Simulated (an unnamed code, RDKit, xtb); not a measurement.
# Isomers of C4H7F3OSi, a sample narrowed down, part 2 of 2

A sample of isomers of C4H7F3OSi is drawn. Aim: find which of them has the lowest free energy at 298.15 K, then its properties. The sample is small against all isomers, and the most stable one of this formula need not be in it.

xtb, the unnamed code and PySCF; isolated molecules. The steps go on from the part before.

**7. Are they minima? Harmonic frequencies**

The lowest few in one piece go on as finalists. In this search the thermal terms come from GFN2-xTB at its own nearest minimum. The first, c429c:

The input, start.xyz:

```xyz
16
c429c
C     -1.781804    -0.582278     1.356772
C     -0.441563    -0.849855     0.694660
C      0.734616    -0.247715     1.486890
C      0.919937     1.221926     1.070158
F     -2.781861    -1.105769     0.628192
F     -1.993094     0.754669     1.450582
F     -0.825228     2.359754    -0.966523
O     -0.433091    -0.316906    -0.608891
Si     0.267858     1.199462    -0.685047
H     -1.825001    -1.007582     2.376394
H     -0.343662    -1.946380     0.625253
H      1.637939    -0.820423     1.225695
H      0.589554    -0.367650     2.572754
H      1.962829     1.554394     1.170497
H      0.290873     1.900570     1.666366
H      1.211577     1.262074    -1.825099
```

Started as:

```sh
xtb start.xyz --gfn 2 --ohess tight
```

Log (excerpt; [...] marks lines left out):

```text
* xtb version 6.7.1
[...]
          :  # basis functions                  49          :
[...]
          :  # electrons                        54          :
[...]
          :  Hamiltonian                  GFN2-xTB          :
[...]
          :  net charge                          0          :
          :  unpaired electrons                  0          :
[...]
   *** convergence criteria satisfied after 12 iterations ***
[...]
   *** GEOMETRY OPTIMIZATION CONVERGED AFTER 10 ITERATIONS ***
[...]
   *** convergence criteria satisfied after 3 iterations ***
[...]
         ::                     SUMMARY                     ::
         :::::::::::::::::::::::::::::::::::::::::::::::::::::
         :: total energy             -32.244121647097 Eh    ::
         :: gradient norm              0.000185637994 Eh/a0 ::
         :: HOMO-LUMO gap              6.302000700603 eV    ::
         ::.................................................::
         :: SCC energy               -32.456941357185 Eh    ::
         :: -> isotropic ES            0.075536339096 Eh    ::
         :: -> anisotropic ES          0.001535519512 Eh    ::
         :: -> anisotropic XC         -0.010795356821 Eh    ::
         :: -> dispersion             -0.011839440484 Eh    ::
         :: repulsion energy           0.212819710088 Eh    ::
         :: add. restraining           0.000000000000 Eh    ::
         :: total charge               0.000000000000 e     ::
         :::::::::::::::::::::::::::::::::::::::::::::::::::::
[...]
        27        2.0000           -0.4233226             -11.5192 (HOMO)
        28                         -0.1917292              -5.2172 (LUMO)
[...]
molecular dipole:
                 x           y           z       tot (Debye)
 q only:        1.534      -0.310       0.491
   full:        1.559      -0.674       0.943       4.937
molecular quadrupole (traceless):
[...]
          | TOTAL ENERGY              -32.244121647131 Eh   |
          | TOTAL ENTHALPY            -32.123271334041 Eh   |
          | TOTAL FREE ENERGY         -32.168637208683 Eh   |
          | GRADIENT NORM               0.000185872345 Eh/α |
[...]
```

**8. Thermal terms of the finalists**

As xtb prints them, at 298.15 K, with its own treatment of low modes:

| label | SMILES | spin | lowest mode (cm⁻¹) | zero-point (kcal/mol) | G − E (kcal/mol) |
| --- | --- | --- | --- | --- | --- |
| c429c | FC(F)[C@@H]1CC[Si@H](F)O1 | singlet | 51 | 69.3 | 47.4 |
| c465a | C=C[C@](F)(OC)[SiH](F)F | singlet | 29 | 66.1 | 42.6 |
| c231b | C=CCO[C@H](F)[SiH](F)F | singlet | 25 | 66.6 | 42.9 |

**9. The final energy**

Single points at CCSD(T)/def2-SVP + MP2/def2-TZVPP - MP2/def2-SVP on the refined geometries decide the order.

c429c, CCSD(T)/def2-SVP:

The input, input.yaml:

```yaml
basis:
  gaussian: {orbitals: def2-SVP}
crystal:
  periodic: [false, false, false]
  atoms:
    - symbol: C
      position_ang: [-1.781804, -0.582278, 1.356772]
    - symbol: C
      position_ang: [-0.441563, -0.849855, 0.694660]
    - symbol: C
      position_ang: [0.734616, -0.247715, 1.486890]
    - symbol: C
      position_ang: [0.919937, 1.221926, 1.070158]
    - symbol: F
      position_ang: [-2.781861, -1.105769, 0.628192]
    - symbol: F
      position_ang: [-1.993094, 0.754669, 1.450582]
    - symbol: F
      position_ang: [-0.825228, 2.359754, -0.966523]
    - symbol: O
      position_ang: [-0.433091, -0.316906, -0.608891]
    - symbol: Si
      position_ang: [0.267858, 1.199462, -0.685047]
    - symbol: H
      position_ang: [-1.825001, -1.007582, 2.376394]
    - symbol: H
      position_ang: [-0.343662, -1.946380, 0.625253]
    - symbol: H
      position_ang: [1.637939, -0.820423, 1.225695]
    - symbol: H
      position_ang: [0.589554, -0.367650, 2.572754]
    - symbol: H
      position_ang: [1.962829, 1.554394, 1.170497]
    - symbol: H
      position_ang: [0.290873, 1.900570, 1.666366]
    - symbol: H
      position_ang: [1.211577, 1.262074, -1.825099]
correlation: {method: ccsd_t, frozen_orbitals: {O: 1, Si: 5, C: 1, F: 1, H: 0}}
```

Started as:

```sh
dft run input.yaml --threads 4 --pin off --max-ram 7830MiB --events-out events.jsonl --progress --plain --runs-dir runs
```

Log (excerpt; [...] marks lines left out):

```text
Warning: RAYON_NUM_THREADS=4 ignored (pool sized by the plan → 4); use --threads N
Functional definition: HF
  name "HF"
[...]
1624 factors; integrals over basis functions are off by at most 1.4e-3 eV
[...]
mean field -22238.86611827 eV, -817.2632558016 hartree, gradient 2.1e-6 eV, S^2 0.000000; 0 other end points of the search recorded, 0 dependent functions left out
13 core orbitals not correlated: weight in the atoms' cores, before any rotation towards them, 1.000 or more for the frozen orbitals, at most 0.000 for the correlated occupied ones
reference -22238.86611827 eV, -817.2632558016 hartree; 27, 27 occupied and 125, 125 virtual orbitals, 1624 factors
second order -37.29282546 eV of doubles, -0.00000000 eV of singles
cycle   1  -37.82880862 eV  change   -5.4e-1 eV  update   1.3e-1
[...]
cycle   9  -38.87494971 eV  change   -1.4e-5 eV  update   1.8e-5
perturbative correction -0.96933673 eV, -0.0356224677 hartree
Total energy: -22278.71040471 eV, -818.7275063208 hartree
```

Wall time 94 s (4 threads of Arm Neoverse V1, shared host); peak memory 2 GiB.

**10. c429c at MP2/def2-TZVPP**

The input, input.yaml:

```yaml
crystal:
  periodic: [false, false, false]
  atoms:
    - {symbol: C, position_ang: [-1.781804, -0.582278, 1.356772]}
    - {symbol: C, position_ang: [-0.441563, -0.849855, 0.694660]}
    - {symbol: C, position_ang: [0.734616, -0.247715, 1.486890]}
    - {symbol: C, position_ang: [0.919937, 1.221926, 1.070158]}
    - {symbol: F, position_ang: [-2.781861, -1.105769, 0.628192]}
    - {symbol: F, position_ang: [-1.993094, 0.754669, 1.450582]}
    - {symbol: F, position_ang: [-0.825228, 2.359754, -0.966523]}
    - {symbol: O, position_ang: [-0.433091, -0.316906, -0.608891]}
    - {symbol: Si, position_ang: [0.267858, 1.199462, -0.685047]}
    - {symbol: H, position_ang: [-1.825001, -1.007582, 2.376394]}
    - {symbol: H, position_ang: [-0.343662, -1.946380, 0.625253]}
    - {symbol: H, position_ang: [1.637939, -0.820423, 1.225695]}
    - {symbol: H, position_ang: [0.589554, -0.367650, 2.572754]}
    - {symbol: H, position_ang: [1.962829, 1.554394, 1.170497]}
    - {symbol: H, position_ang: [0.290873, 1.900570, 1.666366]}
    - {symbol: H, position_ang: [1.211577, 1.262074, -1.825099]}
basis:
  gaussian: {orbitals: def2-TZVPP}
correlation: {method: mp2, frozen_orbitals: {O: 1, Si: 5, C: 1, F: 1, H: 0}}
```

Started as:

```sh
dft run input.yaml --threads 4 --pin off --max-ram 7830MiB --events-out events.jsonl --progress --plain --runs-dir runs
```

Log:

```text
Warning: RAYON_NUM_THREADS=4 ignored (pool sized by the plan → 4); use --threads N
[... 2 set-up lines as earlier in the session ...]
  exchange = exact_x
  correlation = 0
2382 factors; integrals over basis functions are off by at most 1.0e-3 eV
mean field evaluation 1: about -22252.6403 eV, gradient 5.4e1 eV
mean field evaluation 2: about -22253.0960 eV, gradient 5.5e1 eV
mean field evaluation 4: about -22259.2788 eV, gradient 5.5e0 eV
mean field evaluation 8: about -22259.3821 eV, gradient 3.9e-1 eV
mean field -22259.38259832 eV, -818.0172225367 hartree, gradient 6.7e-6 eV, S^2 0.000000; 0 other end points of the search recorded, 0 dependent functions left out
13 core orbitals not correlated: weight in the atoms' cores, before any rotation towards them, 1.000 or more for the frozen orbitals, at most 0.000 for the correlated occupied ones
reference -22259.38259832 eV, -818.0172225367 hartree; 27, 27 occupied and 348, 348 virtual orbitals, 2382 factors
second order -47.89049880 eV of doubles, -0.00000000 eV of singles
Total energy: -22307.27309712 eV, -819.7771659063 hartree
```

Wall time 16 s (4 threads of Arm Neoverse V1, shared host); peak memory 1.8 GiB.

**11. c465a at CCSD(T)/def2-SVP**

The input, input.yaml:

```yaml
crystal:
  periodic: [false, false, false]
  atoms:
    - {symbol: C, position_ang: [-0.287600, 1.857657, -0.230990]}
    - {symbol: C, position_ang: [0.186008, 0.612806, -0.254394]}
    - {symbol: C, position_ang: [-0.032058, -0.390844, 0.835066]}
    - {symbol: C, position_ang: [2.211347, -0.315101, 1.599507]}
    - {symbol: F, position_ang: [-0.569749, 0.246404, 1.951044]}
    - {symbol: F, position_ang: [-2.714108, -1.106054, 0.114477]}
    - {symbol: F, position_ang: [-0.787026, -2.374573, -1.068546]}
    - {symbol: O, position_ang: [1.099727, -1.089585, 1.195245]}
    - {symbol: Si, position_ang: [-1.259795, -1.760844, 0.347351]}
    - {symbol: H, position_ang: [-0.134241, 2.536919, -1.072804]}
    - {symbol: H, position_ang: [-0.846030, 2.227719, 0.632196]}
    - {symbol: H, position_ang: [0.728221, 0.224387, -1.123600]}
    - {symbol: H, position_ang: [3.006822, -1.021464, 1.867144]}
    - {symbol: H, position_ang: [1.962827, 0.302912, 2.476349]}
    - {symbol: H, position_ang: [2.565472, 0.341973, 0.787623]}
    - {symbol: H, position_ang: [-1.363300, -2.837927, 1.351952]}
basis:
  gaussian:
    orbitals: def2-SVP
total_charge: 0
magnetization:
  spin_polarized: false
  initial_magnetization: 0
correlation:
  method: ccsd_t
  frozen_orbitals: {O: 1, Si: 5, C: 1, F: 1, H: 0}
```

Started as:

```sh
dft run input.yaml --threads 4 --pin off --max-ram 7830MiB --events-out events.jsonl --progress --plain --runs-dir runs
```

Log (excerpt; [...] marks lines left out):

```text
Warning: RAYON_NUM_THREADS=4 ignored (pool sized by the plan → 4); use --threads N
[... 2 set-up lines as earlier in the session ...]
[...]
1621 factors; integrals over basis functions are off by at most 1.4e-3 eV
[...]
mean field -22238.22997743 eV, -817.2398780569 hartree, gradient 1.9e-6 eV, S^2 0.000000; 0 other end points of the search recorded, 0 dependent functions left out
13 core orbitals not correlated: weight in the atoms' cores, before any rotation towards them, 1.000 or more for the frozen orbitals, at most 0.000 for the correlated occupied ones
reference -22238.22997743 eV, -817.2398780569 hartree; 27, 27 occupied and 125, 125 virtual orbitals, 1621 factors
second order -37.16612013 eV of doubles, -0.00000000 eV of singles
cycle   1  -37.69678419 eV  change   -5.3e-1 eV  update   1.4e-1
[...]
cycle   9  -38.81245207 eV  change   -2.2e-5 eV  update   2.8e-5
perturbative correction -0.98825633 eV, -0.0363177503 hartree
Total energy: -22278.03068583 eV, -818.7025271128 hartree
```

Wall time 93 s (4 threads of Arm Neoverse V1, shared host); peak memory 2 GiB.

**12. Free energies and the winner**

Energies in kcal/mol from c429c; G adds the thermal terms to the CCSD(T)/def2-SVP + MP2/def2-TZVPP - MP2/def2-SVP energy. The columns left of the relaxed level are at the tight-binding geometries.

| label | SMILES | spin | GFN2-xTB | HF/STO-3G | r2SCAN-D4/def2-SVP | PBE0-D3(BJ)/def2-SVP | HF/def2-SVP | MP2/def2-SVP | CCSD(T)/def2-SVP + MP2/def2-TZVPP - MP2/def2-SVP | G | share at equilibrium | T1 |
| --- | --- | --- | --- | --- | --- | --- | --- | --- | --- | --- | --- | --- |
| c429c | FC(F)[C@@H]1CC[Si@H](F)O1 | singlet | 0.0 | 0.0 | 0.0 | 0.0 | 0.0 | 0.0 | 0.0 | 0.0 | 100.0 % | 0.011 |
| c465a | C=C[C@](F)(OC)[SiH](F)F | singlet | 18.1 | 52.1 | 18.5 | 21.5 | 14.7 | 17.6 | 13.5 | 8.7 | < 0.1 % | 0.012 |
| c231b | C=CCO[C@H](F)[SiH](F)F | singlet | 19.0 | 53.3 | 21.9 | 24.1 | 15.3 | 20.4 | 14.9 | 10.3 | < 0.1 % | 0.012 |

Lowest found: c429c, `FC(F)[C@@H]1CC[Si@H](F)O1`, a singlet. Bond lengths: C1–C2 1.519 Å, C2–C3 1.541 Å, C3–C4 1.539 Å, C1–F5 1.343 Å, C1–F6 1.357 Å, C2–O8 1.408 Å, C4–Si9 1.873 Å, F7–Si9 1.619 Å, O8–Si9 1.672 Å, C1–H10 1.106 Å, C2–H11 1.103 Å, C3–H12 1.101 Å, C3–H13 1.102 Å, C4–H14 1.099 Å, C4–H15 1.101 Å, Si9–H16 1.481 Å. Some angles: C1–C2–C3 112.4°, C1–C2–O8 110.0°, C3–C2–O8 108.9°, C2–C1–F5 110.6°, C2–C1–F6 110.0°, F5–C1–F6 107.8°, C2–C3–C4 109.0°, C3–C4–Si9 101.6°, C2–O8–Si9 112.8°, C4–Si9–F7 112.9°.

```xyz
16

C    -1.7818   -0.5823    1.3568
C    -0.4416   -0.8499    0.6947
C     0.7346   -0.2477    1.4869
C     0.9199    1.2219    1.0702
F    -2.7819   -1.1058    0.6282
F    -1.9931    0.7547    1.4506
F    -0.8252    2.3598   -0.9665
O    -0.4331   -0.3169   -0.6089
Si    0.2679    1.1995   -0.6850
H    -1.8250   -1.0076    2.3764
H    -0.3437   -1.9464    0.6253
H     1.6379   -0.8204    1.2257
H     0.5896   -0.3676    2.5728
H     1.9628    1.5544    1.1705
H     0.2909    1.9006    1.6664
H     1.2116    1.2621   -1.8251
```

**13. Outcome**

The summary covers parts 1 to 2.

```
                                 quantity                                                                    value
                   lowest structure found                                       FC(F)[C@@H]1CC[Si@H](F)O1, singlet
                            next finalist               C=C[C@](F)(OC)[SiH](F)F, singlet, 8.7 kcal/mol higher in G
share at equilibrium, among the finalists                                                                  100.0 %
                                   funnel  44 starts, 42 minima at GFN2-xTB, 8 screening runs, 3 relaxed, 3 ranked
```

What this shows: `FC(F)[C@@H]1CC[Si@H](F)O1` comes out lowest. Among the finalists first place is clear (8.7 kcal/mol); structures outside the list aren't covered. GFN2-xTB, HF/STO-3G, r2SCAN-D4/def2-SVP, PBE0-D3(BJ)/def2-SVP, HF/def2-SVP and MP2/def2-SVP already put its bonding pattern lowest among the structures in one piece. 5 minima inside the window were never screened. The search is not exhaustive (a finite list of starts, one conformer a finalist), so a lower isomer can't be ruled out. Only 14 drawn patterns were tried, so whole families of isomers are missing, and the result ranks this sample alone.
